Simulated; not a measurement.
# Be3C2: from a guess to a relaxed structure, part 2 of 4

Aim: relax a trial structure of Be3C2 and see where it ends.

DFT PBE, scalar-relativistic, plane waves, PAW. The steps go on from the part before.

### Step 4. Coarse relaxation

File input.yaml:

```yaml
crystal:
  lattice:
    - [4.42134341, 0.0, 0.0]
    - [-2.21067171, 3.82899571, 0.0]
    - [0.0, 0.0, 6.2566765]
  atoms:
    - { symbol: Be, position: [0.81545543, 0.63091086, 0.25] }
    - { symbol: Be, position: [0.36908914, 0.18454457, 0.25] }
    - { symbol: Be, position: [0.81545543, 0.18454457, 0.25] }
    - { symbol: Be, position: [0.18454457, 0.36908914, 0.75] }
    - { symbol: Be, position: [0.63091086, 0.81545543, 0.75] }
    - { symbol: Be, position: [0.18454457, 0.81545543, 0.75] }
    - { symbol: C, position: [0.33333333, 0.66666667, 0.40092833] }
    - { symbol: C, position: [0.66666667, 0.33333333, 0.90092833] }
    - { symbol: C, position: [0.66666667, 0.33333333, 0.59907167] }
    - { symbol: C, position: [0.33333333, 0.66666667, 0.09907167] }
basis:
  ecutwfc: 420
kpoints:
  mp_grid: { grid: [6, 6, 4] }
hamiltonian:
  xc: pbe
scf:
  occupations: { method: gaussian, width: 0.1 }
  lower_state_search: "off"
output:
  forces: true
  stress: true
  eigenvalues: true
relax:
  adjacent_minimum: "off"
  f_tol: 0.04
  max_steps: 70
  cell: { stress_tol: 0.4 }
```

Run with:

```bash
dft run input.yaml --threads 1 --pin off --max-ram 2560MiB --backend cpu --events-out ev --progress --plain --runs-dir out
```

The program printed:

```text
Warning: RAYON_NUM_THREADS=1 ignored (pool sized by the plan → 1); use --threads N
Engine: dft, x86_64-unknown-linux-gnu
[... 4 set-up lines as earlier in the session ...]
  parameter kappa = 0.804
  parameter beta = 0.06672455060314922
  exchange = pbe_x(kappa = kappa, mu = beta*pi^2/3)
  correlation = pbe_c(beta = beta)
Crystal: 10 atoms, lattice volume = 105.921 Å³
Basis set: ecut = 420 eV, 2103 PW (Γ), exchange–correlation on 60×60×90 points (8 copies of the dense FFT grid, shifted against one another)
Bands: 24, of which v1, the nominal top of the filled ones, is band 14 counted from 1 (13 counted from 0)
[... 2 set-up lines as earlier in the session ...]
k-points: 21 of 144
Non-local potential: Be, projectors of the file, l = 0: 2, l = 1: 2, l = 2: 1
Non-local potential: C, projectors of the file, l = 0: 2, l = 1: 2, l = 2: 1
PAW form: soft (Blöchl's): semilocal exchange-correlation on the pseudo side does not see the compensation charge
PAW one-centre angular grid: Be, 110 points (default); XC on 64 Gauss nodes
PAW one-centre angular grid: C, 110 points (default); XC on 64 Gauss nodes
Initial density: superposition of atomic densities (neutral atoms: chi_scale 0, normalization atom), corrected by the library's trained network
Initial wavefunctions: pseudopotential atomic-orbital guess
Functional: x = pbe(κ = 0.804, μ = 0.2195149727645171), c = pbe(β = 0.06672455060314922)
SCF iter   1: F=—  HF=-1541.414910 eV  |F-HF|=—  |Δ(HF+E_count)|=         —  Δρ=4.42e-3  dr2=2.12e-2  ethr=1.77e-3  ⟨swp⟩=7.8  Hψ=3007  notcnv=0  defer=11
preconditioner: auto → Kerker (q_TF=auto, 2.186 Å⁻¹)  [metal: Δε(μ)=0.055 eV  Ē_g=8.283 eV  σ=0.100 eV  W_gap=0.30  n_scr=22 (ndim 8)  ℏωp=19.1 eV  f_vac=0.000  D(μ)=4.06/eV (n_scr^D=34)]
SCF iter   2: F=—  HF=-1541.412934 eV  |F-HF|=—  |Δ(HF+E_count)|=   1.98e-3  Δρ=2.47e-3  dr2=6.99e-3  ethr=7.58e-5  ⟨swp⟩=1.0  Hψ=672  notcnv=0  defer=15
SCF iter   3: F=—  HF=-1541.411558 eV  |F-HF|=—  |Δ(HF+E_count)|=   1.38e-3  Δρ=2.80e-4  dr2=8.20e-5  ethr=2.50e-5  ⟨swp⟩=2.6  Hψ=638  notcnv=0  defer=15
SCF iter   4: F=—  HF=-1541.411488 eV  |F-HF|=—  |Δ(HF+E_count)|=   6.94e-5  Δρ=7.27e-5  dr2=6.35e-6  ethr=2.93e-7  ⟨swp⟩=2.7  Hψ=720  notcnv=0  defer=15
iter 5 did not close the SCF: its close was put off for the readings that it lacked (scf_convergence_deferred on its scf_iter line)
SCF iter   5: F=-1541.411487 eV  HF=-1541.411487 eV  |F-HF|=1.04e-8  |Δ(HF+E_count)|=   8.27e-7  Δρ=9.14e-6  dr2=8.80e-8  ethr=2.27e-8  ⟨swp⟩=2.9  Hψ=725  notcnv=0  defer=15
SCF iter   6: F=-1541.411487 eV  HF=-1541.411487 eV  |F-HF|=2.37e-9  |Δ(HF+E_count)|=   2.34e-8  Δρ=1.98e-6  dr2=4.06e-9  ethr=3.14e-10  ⟨swp⟩=7.3  Hψ=2300  notcnv=0
SCF 1 converged in 6 iterations: F = -1541.411487 eV  dr2 = 4.06e-9
relax step   1: F+E_penalty+E_count = -1541.41148728 eV  Δ(F+E_penalty+E_count) = +0.000e0 eV  max|allowed force component| = 2.370e0 eV/Å  Δτ_max = 0.0000 Å  P = -19.470 GPa  Ω = 105.921 Å³  (6 SCF iters, dr2 threshold 1.00e-7 eV, accepted)
Crystal: 10 atoms, lattice volume = 94.994 Å³
Basis set: ecut = 420 eV, 1861 PW (Γ), exchange–correlation on 60×60×90 points (8 copies of the dense FFT grid, shifted against one another)
Initial density: handed on by an earlier stage of this run
Initial wavefunctions: those handed on with the density
iter 1 solved again at ethr=1.45e-3 eV; its pass at ethr=3.10e-3 eV (dr2=4.07e-1 eV) is discarded
SCF iter   1: F=—  HF=-1543.953907 eV  |F-HF|=—  |Δ(HF+E_count)|=         —  Δρ=1.53e-2  dr2=4.08e-1  ethr=1.45e-3  ⟨swp⟩=1.6  Hψ=2995  notcnv=0
preconditioner: auto → Kerker (q_TF=auto, 2.226 Å⁻¹)  [metal: Δε(μ)=0.027 eV  Ē_g=8.967 eV  σ=0.100 eV  W_gap=0.15  n_scr=22 (ndim 8)  ℏωp=20.2 eV  f_vac=0.000  D(μ)=2.60/eV (n_scr^D=22)]
SCF iter   2: F=—  HF=-1543.865296 eV  |F-HF|=—  |Δ(HF+E_count)|=   8.86e-2  Δρ=8.43e-3  dr2=1.27e-1  ethr=1.45e-3  ⟨swp⟩=1.0  Hψ=504  notcnv=0
SCF iter   3: F=—  HF=-1543.826237 eV  |F-HF|=—  |Δ(HF+E_count)|=   3.91e-2  Δρ=6.99e-4  dr2=4.20e-4  ethr=4.54e-4  ⟨swp⟩=2.4  Hψ=822  notcnv=0  defer=6
SCF iter   4: F=—  HF=-1543.826151 eV  |F-HF|=—  |Δ(HF+E_count)|=   8.52e-5  Δρ=1.88e-4  dr2=6.46e-5  ethr=1.50e-6  ⟨swp⟩=2.5  Hψ=836  notcnv=0  defer=6
SCF iter   5: F=—  HF=-1543.826140 eV  |F-HF|=—  |Δ(HF+E_count)|=   1.09e-5  Δρ=3.65e-5  dr2=1.81e-6  ethr=2.31e-7  ⟨swp⟩=2.3  Hψ=677  notcnv=0  defer=6
SCF iter   6: F=-1543.826140 eV  HF=-1543.826140 eV  |F-HF|=3.05e-9  |Δ(HF+E_count)|=   1.14e-7  Δρ=5.00e-6  dr2=2.00e-8  ethr=3.57e-9  ⟨swp⟩=6.6  Hψ=2126  notcnv=0
SCF 2 converged in 6 iterations: F = -1543.826140 eV  dr2 = 2.00e-8
relax step   2: F+E_penalty+E_count = -1543.82614032 eV  Δ(F+E_penalty+E_count) = -2.415e0 eV  max|allowed force component| = 1.802e0 eV/Å  Δτ_max = 0.0753 Å  P = -17.259 GPa  Ω = 94.994 Å³  energy of the carried Pulay correction = +1.282e-2 eV  (6 SCF iters, dr2 threshold 1.00e-6 eV, accepted)
Crystal: 10 atoms, lattice volume = 87.854 Å³
Basis set: ecut = 420 eV, 1705 PW (Γ), exchange–correlation on 60×60×90 points (8 copies of the dense FFT grid, shifted against one another)
iter 1 solved again at ethr=1.96e-3 eV; its pass at ethr=3.10e-3 eV (dr2=5.48e-1 eV) is discarded
SCF iter   1: F=—  HF=-1545.876472 eV  |F-HF|=—  |Δ(HF+E_count)|=         —  Δρ=2.26e-2  dr2=5.48e-1  ethr=1.96e-3  ⟨swp⟩=1.4  Hψ=2929  notcnv=0
preconditioner: auto → Kerker (q_TF=auto, 2.255 Å⁻¹)  [metal: Δε(μ)=0.034 eV  Ē_g=9.738 eV  σ=0.100 eV  W_gap=0.19  n_scr=22 (ndim 8)  ℏωp=21.0 eV  f_vac=0.000  D(μ)=4.44/eV (n_scr^D=40)]
SCF iter   2: F=—  HF=-1545.753581 eV  |F-HF|=—  |Δ(HF+E_count)|=   1.23e-1  Δρ=1.17e-2  dr2=1.33e-1  ethr=1.96e-3  ⟨swp⟩=1.0  Hψ=504  notcnv=0
SCF iter   3: F=—  HF=-1545.709780 eV  |F-HF|=—  |Δ(HF+E_count)|=   4.38e-2  Δρ=1.08e-3  dr2=1.10e-3  ethr=4.76e-4  ⟨swp⟩=3.0  Hψ=978  notcnv=0
SCF iter   4: F=—  HF=-1545.709627 eV  |F-HF|=—  |Δ(HF+E_count)|=   1.53e-4  Δρ=2.94e-4  dr2=6.74e-5  ethr=3.91e-6  ⟨swp⟩=2.1  Hψ=811  notcnv=0
SCF iter   5: F=—  HF=-1545.709690 eV  |F-HF|=—  |Δ(HF+E_count)|=   6.40e-5  Δρ=4.09e-5  dr2=1.38e-6  ethr=2.41e-7  ⟨swp⟩=1.1  Hψ=515  notcnv=0
SCF iter   6: F=-1545.709691 eV  HF=-1545.709691 eV  |F-HF|=2.87e-8  |Δ(HF+E_count)|=   1.42e-7  Δρ=7.62e-6  dr2=6.32e-8  ethr=3.57e-9  ⟨swp⟩=6.0  Hψ=2099  notcnv=0
SCF 3 converged in 6 iterations: F = -1545.709691 eV  dr2 = 6.32e-8
relax step   3: F+E_penalty+E_count = -1545.70969058 eV  Δ(F+E_penalty+E_count) = -1.884e0 eV  max|allowed force component| = 2.047e0 eV/Å  Δτ_max = 0.0729 Å  P = -11.074 GPa  Ω = 87.854 Å³  energy of the carried Pulay correction = +2.197e-2 eV  (6 SCF iters, dr2 threshold 1.00e-6 eV, accepted)
[... from here on, the SCF cycles and remarks between the steps are left out ...]
relax step   4: F+E_penalty+E_count = -1546.37834561 eV  Δ(F+E_penalty+E_count) = -6.687e-1 eV  max|allowed force component| = 3.949e0 eV/Å  Δτ_max = 0.1022 Å  P = +6.783 GPa  Ω = 83.448 Å³  energy of the carried Pulay correction = +2.797e-2 eV  (6 SCF iters, dr2 threshold 1.00e-6 eV, accepted)
relax step   5: F+E_penalty+E_count = -1547.66367001 eV  Δ(F+E_penalty+E_count) = -1.285e0 eV  max|allowed force component| = 9.208e-1 eV/Å  Δτ_max = 0.1250 Å  P = -7.623 GPa  Ω = 80.939 Å³  energy of the carried Pulay correction = +3.151e-2 eV  (6 SCF iters, dr2 threshold 1.00e-6 eV, accepted)
relax step   6: F+E_penalty+E_count = -1549.28037227 eV  Δ(F+E_penalty+E_count) = -1.617e0 eV  max|allowed force component| = 1.593e0 eV/Å  Δτ_max = 0.0570 Å  P = -8.616 GPa  Ω = 77.357 Å³  energy of the carried Pulay correction = +3.674e-2 eV  (6 SCF iters, dr2 threshold 1.00e-6 eV, accepted)
relax step   7: F+E_penalty+E_count = -1551.27782997 eV  Δ(F+E_penalty+E_count) = -1.997e0 eV  max|allowed force component| = 3.944e-1 eV/Å  Δτ_max = 0.1184 Å  P = -8.641 GPa  Ω = 74.428 Å³  energy of the carried Pulay correction = +4.117e-2 eV  (7 SCF iters, dr2 threshold 1.00e-6 eV, accepted)
relax step   8: F+E_penalty+E_count = -1552.42971680 eV  Δ(F+E_penalty+E_count) = -1.152e0 eV  max|allowed force component| = 5.782e-1 eV/Å  Δτ_max = 0.0409 Å  P = +3.862 GPa  Ω = 70.740 Å³  energy of the carried Pulay correction = +4.695e-2 eV  (6 SCF iters, dr2 threshold 1.00e-6 eV, accepted)
relax step   9: F+E_penalty+E_count = -1552.70964174 eV  Δ(F+E_penalty+E_count) = -2.799e-1 eV  max|allowed force component| = 3.430e-1 eV/Å  Δτ_max = 0.0324 Å  P = +6.104 GPa  Ω = 72.701 Å³  energy of the carried Pulay correction = +4.384e-2 eV  (6 SCF iters, dr2 threshold 1.00e-6 eV, accepted)
relax step  10: F+E_penalty+E_count = -1552.80770238 eV  Δ(F+E_penalty+E_count) = -9.806e-2 eV  max|allowed force component| = 1.091e-1 eV/Å  Δτ_max = 0.0236 Å  P = -0.747 GPa  Ω = 75.549 Å³  energy of the carried Pulay correction = +3.945e-2 eV  (6 SCF iters, dr2 threshold 1.00e-6 eV, accepted)
relax step  11: F+E_penalty+E_count = -1552.81458400 eV  Δ(F+E_penalty+E_count) = -6.882e-3 eV  max|allowed force component| = 2.824e-2 eV/Å  Δτ_max = 0.0076 Å  P = +0.488 GPa  Ω = 75.457 Å³  energy of the carried Pulay correction = +3.959e-2 eV  (6 SCF iters, dr2 threshold 1.00e-6 eV, accepted)
relax step  12: F+E_penalty+E_count = -1552.81469888 eV  Δ(F+E_penalty+E_count) = -1.149e-4 eV  max|allowed force component| = 4.701e-3 eV/Å  Δτ_max = 0.0022 Å  P = -0.015 GPa  Ω = 75.778 Å³  energy of the carried Pulay correction = +3.911e-2 eV  (6 SCF iters, dr2 threshold 9.36e-7 eV, accepted)
Basis set: ecut = 420 eV, 1483 PW (Γ), exchange–correlation on 64×64×60 points (8 copies of the dense FFT grid, shifted against one another)
Initial wavefunctions: pseudopotential atomic-orbital guess (no wavefunctions were taken with the density)
iter 1 solved again at ethr=1.28e-6 eV; its pass at ethr=3.10e-3 eV (dr2=3.59e-4 eV) is discarded
SCF iter   1: F=—  HF=-1552.818651 eV  |F-HF|=—  |Δ(HF+E_count)|=         —  Δρ=4.24e-4  dr2=1.24e-5  ethr=1.28e-6  ⟨swp⟩=2.8  Hψ=3822  notcnv=0
preconditioner: auto → Resta (q_TF=auto, 2.311 Å⁻¹)  ε∞=5.1  [insulator: Δε(μ)=0.127 eV  Ē_g=11.149 eV  σ=0.100 eV  W_gap=0.54  n_scr=20 (ndim 8)  ℏωp=22.6 eV  f_vac=0.000  D(μ)=1.59/eV (n_scr^D=8)  ε∞_Penn≈5.1]
SCF iter   2: F=—  HF=-1552.818826 eV  |F-HF|=—  |Δ(HF+E_count)|=   1.75e-4  Δρ=2.24e-4  dr2=3.41e-6  ethr=4.42e-8  ⟨swp⟩=2.3  Hψ=799  notcnv=0
SCF iter   3: F=—  HF=-1552.818847 eV  |F-HF|=—  |Δ(HF+E_count)|=   2.14e-5  Δρ=5.37e-6  dr2=5.24e-9  ethr=1.22e-8  ⟨swp⟩=2.0  Hψ=802  notcnv=0
iter 4 did not close the SCF: its close was put off for the readings that it lacked (scf_convergence_deferred on its scf_iter line)
SCF iter   4: F=-1552.818847 eV  HF=-1552.818847 eV  |F-HF|=1.58e-10  |Δ(HF+E_count)|=   8.42e-9  Δρ=8.22e-7  dr2=2.02e-10  ethr=1.87e-11  ⟨swp⟩=2.1  Hψ=780  notcnv=0
iter 5 did not close the SCF: its close was put off for the readings that it lacked (scf_convergence_deferred on its scf_iter line)
SCF iter   5: F=-1552.818847 eV  HF=-1552.818847 eV  |F-HF|=6.82e-13  |Δ(HF+E_count)|=  1.81e-10  Δρ=8.96e-8  dr2=3.49e-12  ethr=1.00e-12  ⟨swp⟩=2.3  Hψ=809  notcnv=0
SCF iter   6: F=-1552.818847 eV  HF=-1552.818847 eV  |F-HF|=2.27e-13  |Δ(HF+E_count)|=  1.14e-12  Δρ=1.04e-8  dr2=5.87e-14  ethr=1.00e-12  ⟨swp⟩=1.3  Hψ=1174  notcnv=0
SCF 13 converged in 6 iterations: F = -1552.818847 eV  dr2 = 5.87e-14
relax step  13: F+E_penalty+E_count = -1552.81884743 eV  Δ(F+E_penalty+E_count) = -4.149e-3 eV  max|allowed force component| = 4.534e-3 eV/Å  Δτ_max = 0.0000 Å  P = +0.047 GPa  Ω = 75.778 Å³  stress off target by 1.84e-1 GPa  SCF on the basis re-selected at this cell (its energy is not comparable with the rows above)  (6 SCF iters)
basis re-selected at this cell: Δ(F+E_penalty+E_count) = -4.149e-3 eV, ΔP = +0.061 GPa vs the last step (what re-selecting the basis moved, of the pressure what is left beyond the Pulay correction that the steps carried, after the strain that the cell walked since its last selection, with what the two solves' SCF thresholds leave and, on support functions, any second-order correction that the steps lacked; it is no measure of the basis error at this ecutwfc). The dense FFT grid was sized anew with the basis: this SCF ran on 32×32×30 points, the steps before it on 30×30×45, so part of this shift can come from that change (see relax.cell in the input reference). This SCF's stress stands 1.84e-1 GPa from its target on what of the cell is left free (relax.cell.stress_tol is 4.00e-1 GPa) and its largest allowed force component is 4.53e-3 eV/Å (relax.f_tol is 4.00e-2 eV/Å): within both
SCF converged after 6 iterations
Free energy (F): -1552.818847 eV
Harris-Foulkes:  -1552.818847 eV  (|F-HF|=2.27e-13)
Internal energy: -1552.810912 eV  (E = F + TS)
E sigma→0 (E₀):  -1552.814880 eV
Entropy (-TS):   -0.007936 eV (-0.794 meV/atom)
Fermi energy:    9.197551 eV
--- Per-component energies (eV) ---
  E_band       = 64.705944
  E_kinetic    = 474.451953
  E_local      = -453.033855  (includes V_loc(G=0)·N_el)
  E_nonlocal   = 136.320169
  E_hartree    = 150.409523
  E_xc         = -309.337688
  E_vxc        = -361.245209  (∫ρ·V_xc dr)
  E_paw        = -752.123157  (= ΣΔE_a)
  E_vpaw       = -32.606177  (= ΣTr[D̂ρ^β])
  E_aug_tail   = 0.000021  (compensation charges beyond the density's cutoff)
  E_ewald      = -799.497877
  E_smearing   = -0.007936  (= −TS)
  E_closure    = 0.000000  (closes the sum)
  Σ components = -1552.818847   (vs F -1552.818847, Δ=0.00e0)
--- Forces (eV/Å), atoms counted from 1 ---
  atom   1  Be     0.00000000    -0.00453448     0.00000000
  atom   2  Be     0.00392698     0.00226724    -0.00000000
  atom   3  Be    -0.00392698     0.00226724    -0.00000000
  atom   4  Be    -0.00000000     0.00453448    -0.00000000
  atom   5  Be    -0.00392698    -0.00226724     0.00000000
  atom   6  Be     0.00392698    -0.00226724     0.00000000
  atom   7  C      0.00000000     0.00000000     0.00074854
  atom   8  C      0.00000000    -0.00000000     0.00074854
  atom   9  C     -0.00000000    -0.00000000    -0.00074854
  atom  10  C     -0.00000000     0.00000000    -0.00074854
  max |Σ_I F_I| component: 2.78e-17 eV/Å
--- Stress (GPa, compression-positive) ---
        0.162011      -0.000000      -0.000000
       -0.000000       0.162011      -0.000000
       -0.000000      -0.000000      -0.184398
  P = ⅓ Tr σ = 0.0465 GPa (0.465 kbar)
--- Band table (eV; the first three rows and the last of 21) ---
  k-point 0: bands = ["-7.5641", "-4.8745", "-0.4950", "0.8655", "1.2686", "1.2686", "1.5702", "3.2392", "3.3949", "3.9584", "3.9584", "8.0083", "8.0083", "8.9448", "8.9448", "10.8177", "11.9075", "12.1865", "12.1865", "13.2898", "13.2898", "16.8223", "16.8223", "18.0340"]
  k-point 1: bands = ["-7.2025", "-5.1642", "-1.7438", "-0.0086", "1.6481", "1.6481", "3.0461", "3.5646", "3.6657", "3.6657", "5.3004", "7.3113", "7.3113", "8.2617", "8.2730", "8.2730", "12.6480", "12.6480", "15.1974", "15.1974", "15.2124", "16.0389", "16.0389", "17.9286"]
  k-point 2: bands = ["-6.2168", "-6.2168", "-1.5276", "-1.5276", "2.6531", "2.6531", "2.6531", "2.6531", "4.3436", "4.3436", "6.8158", "6.8158", "7.3153", "7.3153", "7.3153", "7.3153", "13.9969", "13.9969", "13.9969", "13.9969", "15.6728", "15.6728", "18.2270", "18.2270"]
  k-point 20: bands = ["-5.8454", "-5.8454", "-2.5353", "-2.5353", "1.1119", "1.1119", "4.0954", "4.0954", "4.9204", "4.9204", "7.0041", "7.0041", "8.0711", "8.0711", "9.8270", "9.8270", "13.3800", "13.3800", "13.8052", "13.8052", "15.4655", "15.4655", "15.4851", "15.4851"]
--- Relaxed structure (12 steps of the walk, 12 accepted, 1 SCFs on fresh bases) ---
  F+E_penalty+E_count = -1552.81884743 eV   max|allowed force component| = 4.534e-3 eV/Å   (the final SCF, on the basis selected at the relaxed cell)
  cell:  # Å, volume = 75.7776 Å³
    - [4.64927587410905, 3.03557151575682e-9, 1.6102683331958768e-26]
    - [-2.324637939683407, 4.026391014662754, 2.135864446482809e-17]
    - [2.376986343308081e-33, 3.490056898285315e-17, 4.04798927084917]
  atoms:
    - { symbol: Be, position: [0.8285734662272888, 0.6571469324545769, 0.25000000000000006] }
    - { symbol: Be, position: [0.3428530675454232, 0.1714265337727116, 0.25000000000000006] }
    - { symbol: Be, position: [0.8285734662272886, 0.17142653377271166, 0.25000000000000006] }
    - { symbol: Be, position: [0.17142653377271164, 0.3428530675454233, 0.7500000000000001] }
    - { symbol: Be, position: [0.657146932454577, 0.8285734662272888, 0.7500000000000001] }
    - { symbol: Be, position: [0.1714265337727116, 0.8285734662272886, 0.7500000000000001] }
    - { symbol: C, position: [0.3333333333333334, 0.6666666666666669, 0.4273414330005371] }
    - { symbol: C, position: [0.6666666666666667, 0.3333333333333334, 0.9273414330005371] }
    - { symbol: C, position: [0.6666666666666667, 0.3333333333333334, 0.5726585669994629] }
    - { symbol: C, position: [0.3333333333333334, 0.6666666666666669, 0.07265856699946298] }
```

Run time: 24 s. Hardware: 1 thread of INTEL XEON PLATINUM 8581C at 2.30GHz (Emerald Rapids), shared host; peak memory 0.4 GiB.

Relaxation path:

```
step  energy from step 1 (eV/cell)  largest force component (eV/Å)  pressure (GPa)  volume (Å³)
   1                        0.0000                          2.3704          -19.47       105.92
   2                       -2.4147                          1.8018          -17.26        94.99
   3                       -4.2982                          2.0467          -11.07        87.85
   4                       -4.9669                          3.9492            6.78        83.45
   5                       -6.2522                          0.9208           -7.62        80.94
   6                       -7.8689                          1.5930           -8.62        77.36
   7                       -9.8663                          0.3944           -8.64        74.43
   8                      -11.0182                          0.5782            3.86        70.74
   9                      -11.2982                          0.3430            6.10        72.70
  10                      -11.3962                          0.1091           -0.75        75.55
  11                      -11.4031                          0.0282            0.49        75.46
  12                      -11.4032                          0.0047           -0.01        75.78
  13                      -11.4074                          0.0045            0.05        75.78
```

Step 1 is the start. Step 13 repeats the geometry before it on a plane-wave basis chosen anew for that cell, so its energy need not be comparable with the rows above.

|  | before | after | change |
| --- | --- | --- | --- |
| a (Å) | 4.421 | 4.649 | +5.2 % |
| b (Å) | 4.421 | 4.649 | +5.2 % |
| c (Å) | 6.257 | 4.048 | -35.3 % |
| volume (Å³/atom) | 10.59 | 7.58 | -28.5 % |
| shortest distance (Å) | 1.889 | 1.436 | -24.0 % |
| space group (0.01 Å) | P6_3/mmc | P6_3/mmc | same |

Forces and stress were held to the start's 24 operations: a distortion of lower symmetry was not tested.

### Step 5. Spin check on a coarse mesh

File input.yaml:

```yaml
crystal:
  lattice:
    - [4.6492758741, 0.0, 0.0]
    - [-2.3246379371, 4.0263910162, 0.0]
    - [0.0, 0.0, 4.0479892708]
  atoms:
    - { symbol: Be, position: [0.8285734662, 0.6571469325, 0.25] }
    - { symbol: Be, position: [0.3428530675, 0.1714265338, 0.25] }
    - { symbol: Be, position: [0.8285734662, 0.1714265338, 0.25] }
    - { symbol: Be, position: [0.1714265338, 0.3428530675, 0.75] }
    - { symbol: Be, position: [0.6571469325, 0.8285734662, 0.75] }
    - { symbol: Be, position: [0.1714265338, 0.8285734662, 0.75] }
    - { symbol: C, position: [0.3333333333, 0.6666666667, 0.427341433], spin: 1.0 }
    - { symbol: C, position: [0.6666666667, 0.3333333333, 0.927341433], spin: 1.0 }
    - { symbol: C, position: [0.6666666667, 0.3333333333, 0.572658567], spin: 1.0 }
    - { symbol: C, position: [0.3333333333, 0.6666666667, 0.072658567], spin: 1.0 }
basis:
  ecutwfc: 420
kpoints:
  mp_grid: { grid: [6, 6, 4] }
hamiltonian:
  xc: pbe
scf:
  occupations: { method: gaussian, width: 0.1 }
  lower_state_search: "off"
output:
  forces: true
  stress: true
  eigenvalues: true
  populations: true
magnetization:
  spin_polarized: true
```

Run with:

```bash
dft run input.yaml --threads 1 --pin off --max-ram 2560MiB --backend cpu --events-out ev --progress --plain --runs-dir out
```

The program printed, cut to the lines that bear on the results:

```text
[...]
SCF converged after 14 iterations
Magnetization: 0.0000 μB (14.0000 up, 14.0000 down)
Absolute magnetization: 0.0000 μB (∫|ρ↑−ρ↓|, with the PAW one-centre terms)
Spin contamination: 0.0000 ħ² per cell (⟨S²⟩ above its minimum at these occupations)
[...]
Free energy (F): -1552.818847 eV
[...]
E sigma→0 (E₀):  -1552.814880 eV
Entropy (-TS):   -0.007936 eV (-0.794 meV/atom)
Fermi energy:    9.197551 eV
[...]
[... band rows left out ...]
[...]
--- Löwdin populations: 10 sites ---
  site symbol       q [e]    m [muB]
     0     Be      0.7713     0.0000
     1     Be      0.7713     0.0000
     2     Be      0.7713     0.0000
     3     Be      0.7713     0.0000
     4     Be      0.7713     0.0000
     5     Be      0.7713     0.0000
     6      C      5.3181    -0.0000
     7      C      5.3181    -0.0000
     8      C      5.3181    -0.0000
     9      C      5.3181    -0.0000
  spilling = 0.074980 (of n_electrons = 28.000000)
```

Run time: 4.3 s. Hardware: 1 thread of INTEL XEON PLATINUM 8581C at 2.30GHz (Emerald Rapids), shared host; peak memory 0.39 GiB.

Site by site:

| atom | Löwdin electrons |
| --- | --- |
| Be1 | 0.77 |
| Be2 | 0.77 |
| Be3 | 0.77 |
| Be4 | 0.77 |
| Be5 | 0.77 |
| Be6 | 0.77 |
| C7 | 5.32 |
| C8 | 5.32 |
| C9 | 5.32 |
| C10 | 5.32 |

The Löwdin counts miss 2.10 of the 28 electrons, which the atomic orbitals do not span, so they are no charges.

The same cell is solved with trial moments on C. The largest site moment that stays is 0.00 μB and the cell's total 0.00 μB. The workflow keeps spin only above 0.25 μB on a site, so the next run goes without spin.

[end of part 2 of 4]
